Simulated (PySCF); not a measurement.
# CH₆B₂O: electronic excitations at several levels of theory, part 2 of 2

PySCF 2.14.0. Atoms count from 0.

### Step 6. Ultraviolet spectrum: PBE0/def2-TZVP

The job: settings as JSON, then the geometry in Å.

```
{"job": {"kind": "uv", "xc": "PBE0", "basis": "def2-TZVP"}, "charge": 0, "multiplicity": 1}
B      2.231594    -0.387610     0.237608
O      1.056999     0.134421    -0.108633
B     -0.130028     0.651699    -0.462469
C     -1.452259    -0.174274    -0.328057
H      2.614438    -0.251345     1.378302
H      2.874815    -0.982529    -0.598334
H     -0.120371     1.787523    -0.890443
H     -1.922209    -0.280524    -1.321134
H     -1.313819    -1.173830     0.108237
H     -2.180576     0.387229     0.281577
```

Method: TDDFT PBE0/def2-TZVP, vertical, gas phase, core orbitals frozen in the response.

The log of the run:

```text
coarse grid: 8064 points
cycle   1  E = -166.4875378480  dE =  2.105e-01  |g| = 6.409e-01  |ddm| = 2.335e+00
cycle   2  E = -166.3479896766  dE =  1.395e-01  |g| = 1.076e+00  |ddm| = 8.953e-01
cycle   3  E = -166.5636357240  dE = -2.156e-01  |g| = 1.130e-01  |ddm| = 5.735e-01
cycle   4  E = -166.5660774268  dE = -2.442e-03  |g| = 3.658e-02  |ddm| = 7.701e-02
cycle   5  E = -166.5663944848  dE = -3.171e-04  |g| = 4.490e-03  |ddm| = 2.467e-02
cycle   6  E = -166.5663999150  dE = -5.430e-06  |g| = 1.406e-03  |ddm| = 4.514e-03
final grid: 77064 points
cycle   7  E = -166.5621606274  dE = -5.552e-05  |g| = 8.069e-03  |ddm| = 1.205e-01
cycle   8  E = -166.5621467080  dE =  1.392e-05  |g| = 1.202e-02  |ddm| = 1.084e-02
cycle   9  E = -166.5621733871  dE = -2.668e-05  |g| = 1.306e-03  |ddm| = 5.643e-03
cycle  10  E = -166.5621737475  dE = -3.604e-07  |g| = 2.465e-04  |ddm| = 9.829e-04
cycle  11  E = -166.5621737601  dE = -1.260e-08  |g| = 5.622e-05  |ddm| = 1.889e-04
cycle  12  E = -166.5621737611  dE = -9.442e-10  |g| = 8.632e-06  |ddm| = 6.604e-05
converged SCF energy = -166.5621737611

Static polarisability (au): isotropic 47.194, principal 38.610 39.766 63.205

Singlet excitations
state   eV       nm        f      main configurations
  1   6.0350    205.4   0.00001   H->L 0.97
  2   6.5514    189.2   0.00151   H-1->L+1 0.96
  3   7.0725    175.3   0.13328   H-1->L 0.94
  4   7.4429    166.6   0.31377   H->L+1 0.94
  5   8.5784    144.5   0.03076   H-1->L+2 0.92
  6   8.6324    143.6   0.00976   H->L+2 0.85
  7   8.9743    138.2   0.01344   H-2->L+1 0.93
  8   8.9974    137.8   0.00732   H-2->L 0.94
  9   9.3718    132.3   0.00032   H-3->L 0.74, H-6->L 0.23
 10   9.5140    130.3   0.06524   H-1->L+3 0.47, H-1->L+4 0.25, H->L+3 0.24

Triplet excitations (Tamm-Dancoff, eV): 5.4389 5.9861 6.1296 6.4880
```

Run time: 13 s. Hardware: 1 thread of Arm Neoverse V1, shared host; peak memory 0.68 GiB.

In short: HOMO -8.58 eV, LUMO -0.62 eV; lowest singlet 6.04 eV.

### Step 7. Ultraviolet spectrum: PBE0/aug-cc-pVDZ

The job, as its differences from that of step 6:

```diff
@@ -1,2 +1,2 @@
-{"job": {"kind": "uv", "xc": "PBE0", "basis": "def2-TZVP"}, "charge": 0, "multiplicity": 1}
+{"job": {"kind": "uv", "xc": "PBE0", "basis": "aug-cc-pVDZ"}, "charge": 0, "multiplicity": 1}
 B      2.231594    -0.387610     0.237608
```

With the program's defaults for keys left out, this is: TDDFT PBE0/aug-cc-pVDZ, vertical, gas phase, core orbitals frozen in the response.

The log of the run:

```text
coarse grid: 8064 points
cycle   1  E = -166.4288546281  dE =  2.339e-01  |g| = 5.960e-01  |ddm| = 7.196e+00
cycle   2  E = -166.3014710127  dE =  1.274e-01  |g| = 1.006e+00  |ddm| = 2.141e+00
cycle   3  E = -166.4994295096  dE = -1.980e-01  |g| = 1.044e-01  |ddm| = 1.174e+00
cycle   4  E = -166.5016905251  dE = -2.261e-03  |g| = 3.012e-02  |ddm| = 2.094e-01
cycle   5  E = -166.5019208247  dE = -2.303e-04  |g| = 4.004e-03  |ddm| = 6.208e-02
cycle   6  E = -166.5019254677  dE = -4.643e-06  |g| = 1.204e-03  |ddm| = 1.308e-02
final grid: 77064 points
cycle   7  E = -166.5101048647  dE = -1.684e-05  |g| = 7.269e-03  |ddm| = 8.567e-02
cycle   8  E = -166.5100941214  dE =  1.074e-05  |g| = 1.057e-02  |ddm| = 2.636e-02
cycle   9  E = -166.5101167740  dE = -2.265e-05  |g| = 1.284e-03  |ddm| = 1.407e-02
cycle  10  E = -166.5101171562  dE = -3.822e-07  |g| = 1.658e-04  |ddm| = 2.227e-03
cycle  11  E = -166.5101171626  dE = -6.394e-09  |g| = 3.590e-05  |ddm| = 4.337e-04
cycle  12  E = -166.5101171630  dE = -3.537e-10  |g| = 7.192e-06  |ddm| = 9.711e-05
converged SCF energy = -166.5101171630

Static polarisability (au): isotropic 49.787, principal 40.766 42.745 65.849

Singlet excitations
state   eV       nm        f      main configurations
  1   5.9781    207.4   0.00001   H->L 0.95
  2   6.4975    190.8   0.00173   H-1->L+1 0.94
  3   6.9704    177.9   0.13967   H-1->L 0.95
  4   7.3050    169.7   0.28731   H->L+1 0.94
  5   7.7191    160.6   0.02017   H->L+2 0.69, H-1->L+2 0.22
  6   7.7333    160.3   0.01714   H-1->L+2 0.74, H->L+2 0.19
  7   8.2216    150.8   0.02400   H->L+3 0.86
  8   8.3568    148.4   0.03309   H-1->L+3 0.79, H-1->L+4 0.10, H-1->L+6 0.09
  9   8.4824    146.2   0.07630   H-1->L+4 0.71, H->L+4 0.12, H-1->L+3 0.10
 10   8.5035    145.8   0.00827   H->L+4 0.56, H->L+6 0.16, H-1->L+4 0.11

Triplet excitations (Tamm-Dancoff, eV): 5.3869 5.9410 6.0661 6.4130
```

Wall time 12 s (1 thread of Arm Neoverse V1, shared host); peak memory 0.64 GiB.

In short: HOMO -8.57 eV, LUMO -0.74 eV; lowest singlet 5.98 eV.

### Step 8. TDDFT and polarisability: PBE0/def2-TZVPD

The job, as its differences from that of step 7:

```diff
@@ -1,2 +1,2 @@
-{"job": {"kind": "uv", "xc": "PBE0", "basis": "aug-cc-pVDZ"}, "charge": 0, "multiplicity": 1}
+{"job": {"kind": "uv", "xc": "PBE0", "basis": "def2-TZVPD"}, "charge": 0, "multiplicity": 1}
 B      2.231594    -0.387610     0.237608
```

With the program's defaults for keys left out, this is: TDDFT PBE0/def2-TZVPD, vertical, gas phase, core orbitals frozen in the response.

The log of the run:

```text
coarse grid: 8064 points
cycle   1  E = -166.4879629164  dE =  2.104e-01  |g| = 6.408e-01  |ddm| = 3.382e+00
cycle   2  E = -166.3478528029  dE =  1.401e-01  |g| = 1.077e+00  |ddm| = 1.068e+00
cycle   3  E = -166.5639979455  dE = -2.161e-01  |g| = 1.130e-01  |ddm| = 6.378e-01
cycle   4  E = -166.5664356567  dE = -2.438e-03  |g| = 3.680e-02  |ddm| = 1.117e-01
cycle   5  E = -166.5667562090  dE = -3.206e-04  |g| = 4.517e-03  |ddm| = 4.189e-02
cycle   6  E = -166.5667616901  dE = -5.481e-06  |g| = 1.427e-03  |ddm| = 7.205e-03
final grid: 77064 points
cycle   7  E = -166.5625285776  dE = -5.756e-05  |g| = 8.074e-03  |ddm| = 5.159e-01
cycle   8  E = -166.5625146334  dE =  1.394e-05  |g| = 1.204e-02  |ddm| = 2.312e-02
cycle   9  E = -166.5625413720  dE = -2.674e-05  |g| = 1.309e-03  |ddm| = 7.274e-03
cycle  10  E = -166.5625417347  dE = -3.627e-07  |g| = 2.467e-04  |ddm| = 1.147e-03
cycle  11  E = -166.5625417473  dE = -1.258e-08  |g| = 5.662e-05  |ddm| = 2.970e-04
cycle  12  E = -166.5625417482  dE = -9.567e-10  |g| = 8.675e-06  |ddm| = 9.893e-05
converged SCF energy = -166.5625417482

Static polarisability (au): isotropic 49.530, principal 40.720 42.688 65.182

Singlet excitations
state   eV       nm        f      main configurations
  1   6.0068    206.4   0.00001   H->L 0.96
  2   6.5183    190.2   0.00173   H-1->L+1 0.96
  3   7.0082    176.9   0.14148   H-1->L 0.95
  4   7.3553    168.6   0.29490   H->L+1 0.94
  5   7.8306    158.3   0.02191   H->L+2 0.91
  6   7.8597    157.7   0.00978   H-1->L+2 0.96
  7   8.3968    147.7   0.02742   H->L+3 0.92
  8   8.5576    144.9   0.03252   H-1->L+3 0.87
  9   8.8265    140.5   0.13260   H-1->L+4 0.84
 10   8.8798    139.6   0.00347   H->L+4 0.81

Triplet excitations (Tamm-Dancoff, eV): 5.4098 5.9543 6.1089 6.4609
```

Run time: 19 s. Hardware: 1 thread of Arm Neoverse V1, shared host; peak memory 0.76 GiB.

In short: HOMO -8.59 eV, LUMO -0.69 eV; lowest singlet 6.01 eV.

### Step 9. Excited states and response: PBE0/6-31+G*

The job, as its differences from that of step 8:

```diff
@@ -1,2 +1,2 @@
-{"job": {"kind": "uv", "xc": "PBE0", "basis": "def2-TZVPD"}, "charge": 0, "multiplicity": 1}
+{"job": {"kind": "uv", "xc": "PBE0", "basis": "6-31+G*"}, "charge": 0, "multiplicity": 1}
 B      2.231594    -0.387610     0.237608
```

With the program's defaults for keys left out, this is: TDDFT PBE0/6-31+G*, vertical, gas phase, core orbitals frozen in the response.

The log of the run:

```text
coarse grid: 8064 points
cycle   1  E = -166.4569882394  dE =  2.166e-01  |g| = 5.910e-01  |ddm| = 2.568e+00
cycle   2  E = -166.3361847447  dE =  1.208e-01  |g| = 9.839e-01  |ddm| = 9.621e-01
cycle   3  E = -166.5275630227  dE = -1.914e-01  |g| = 1.023e-01  |ddm| = 6.257e-01
cycle   4  E = -166.5297466955  dE = -2.184e-03  |g| = 2.863e-02  |ddm| = 8.850e-02
cycle   5  E = -166.5299562730  dE = -2.096e-04  |g| = 3.751e-03  |ddm| = 2.603e-02
cycle   6  E = -166.5299603464  dE = -4.073e-06  |g| = 1.069e-03  |ddm| = 4.729e-03
final grid: 77064 points
cycle   7  E = -166.5019738940  dE = -1.246e-05  |g| = 7.332e-03  |ddm| = 2.177e-02
cycle   8  E = -166.5019626825  dE =  1.121e-05  |g| = 1.074e-02  |ddm| = 1.189e-02
cycle   9  E = -166.5019861169  dE = -2.343e-05  |g| = 1.224e-03  |ddm| = 6.697e-03
cycle  10  E = -166.5019864714  dE = -3.545e-07  |g| = 1.619e-04  |ddm| = 1.051e-03
cycle  11  E = -166.5019864773  dE = -5.819e-09  |g| = 3.947e-05  |ddm| = 1.592e-04
cycle  12  E = -166.5019864777  dE = -4.021e-10  |g| = 6.536e-06  |ddm| = 4.302e-05
converged SCF energy = -166.5019864777

Static polarisability (au): isotropic 44.471, principal 35.924 36.250 61.239

Singlet excitations
state   eV       nm        f      main configurations
  1   6.0674    204.3   0.00002   H->L 0.93
  2   6.5699    188.7   0.00189   H-1->L+1 0.92
  3   7.0312    176.3   0.15400   H-1->L 0.93
  4   7.3969    167.6   0.26947   H->L+1 0.92
  5   7.8546    157.8   0.02219   H-1->L+2 0.84, H->L+2 0.14
  6   7.8922    157.1   0.01745   H->L+2 0.76, H-1->L+2 0.14
  7   8.4996    145.9   0.02865   H->L+3 0.87
  8   8.5871    144.4   0.05119   H-1->L+3 0.76, H-1->L+4 0.11, H-1->L+5 0.08
  9   8.7695    141.4   0.00518   H->L+4 0.54, H->L+5 0.35
 10   8.8095    140.7   0.11503   H-1->L+4 0.75, H-1->L+5 0.13

Triplet excitations (Tamm-Dancoff, eV): 5.5421 6.0565 6.1318 6.5067
```

Run time: 6 s. Hardware: 1 thread of Arm Neoverse V1, shared host; peak memory 0.44 GiB.

Key values: HOMO -8.60 eV, LUMO -0.67 eV; lowest singlet 6.07 eV.

### Step 10. Side by side: electronic excitations

Excitations and ground-state properties, with basis size and wall time:

```
              run  lowest singlet (eV)  brightest (eV)      f  gap (eV)  α (Å³)  μ (D)  functions   time
LC-wPBE/def2-SVPD                 6.16            8.26  0.416     12.99    6.95   0.73        131   61 s
      PBE0/6-31G*                 6.27            7.78  0.448      8.31    6.03   0.81         68  4.5 s
    PBE0/def2-SVP                 6.10            7.58  0.415      8.07    6.33   0.83         86  5.7 s
   PBE0/def2-TZVP                 6.04            7.44  0.314      7.97    6.99   0.75        160   13 s
 PBE0/aug-cc-pVDZ                 5.98            7.30  0.287      7.84    7.38   0.75        146   12 s
  PBE0/def2-TZVPD                 6.01            7.36  0.295      7.90    7.34   0.75        205   19 s
     PBE0/6-31+G*                 6.07            7.40  0.269      7.93    6.59   0.75         84    6 s
```

### Step 11. Results

What follows sums up all 2 parts.

| quantity | value |
| --- | --- |
| rotational constants (main isotopes) | 29.90, 4.14, 3.85 GHz |
| lowest singlet (LC-wPBE/def2-SVPD) | 6.16 eV (201 nm), f = 0.000 |
| brightest single state of those computed | state 3, 8.26 eV, f = 0.416 |
| lowest triplet | 5.49 eV |
| vertical ionisation energy (ΔSCF) | 11.25 eV |
| range of the lowest singlet | 5.98 to 6.27 eV |

**Reading.** Single values in the summary come from the first run of each kind that ended normally (LC-wPBE/def2-SVPD), which need not be the best level. Relaxing lowered the energy by 0.124 eV in 4 steps; the close pair that moved most is B0–H5, from 1.158 to 1.211 Å. The first singlet state (HOMO→LUMO 0.85) lies at 6.16 eV and is dark; of the 10 states computed, the strongest absorption comes from state 3 at 8.26 eV. The lowest triplet lies 0.66 eV below the lowest singlet (triplets in Tamm-Dancoff, singlets in full TDDFT). The orbital energy would give 11.43 eV for ionisation, ΔSCF gives 11.25 eV. The lowest singlet runs from 5.98 eV (PBE0/aug-cc-pVDZ) to 6.27 eV (PBE0/6-31G*), while the orbital gap spans 7.84 to 12.99 eV. The lowest state need not be the same one in every run.
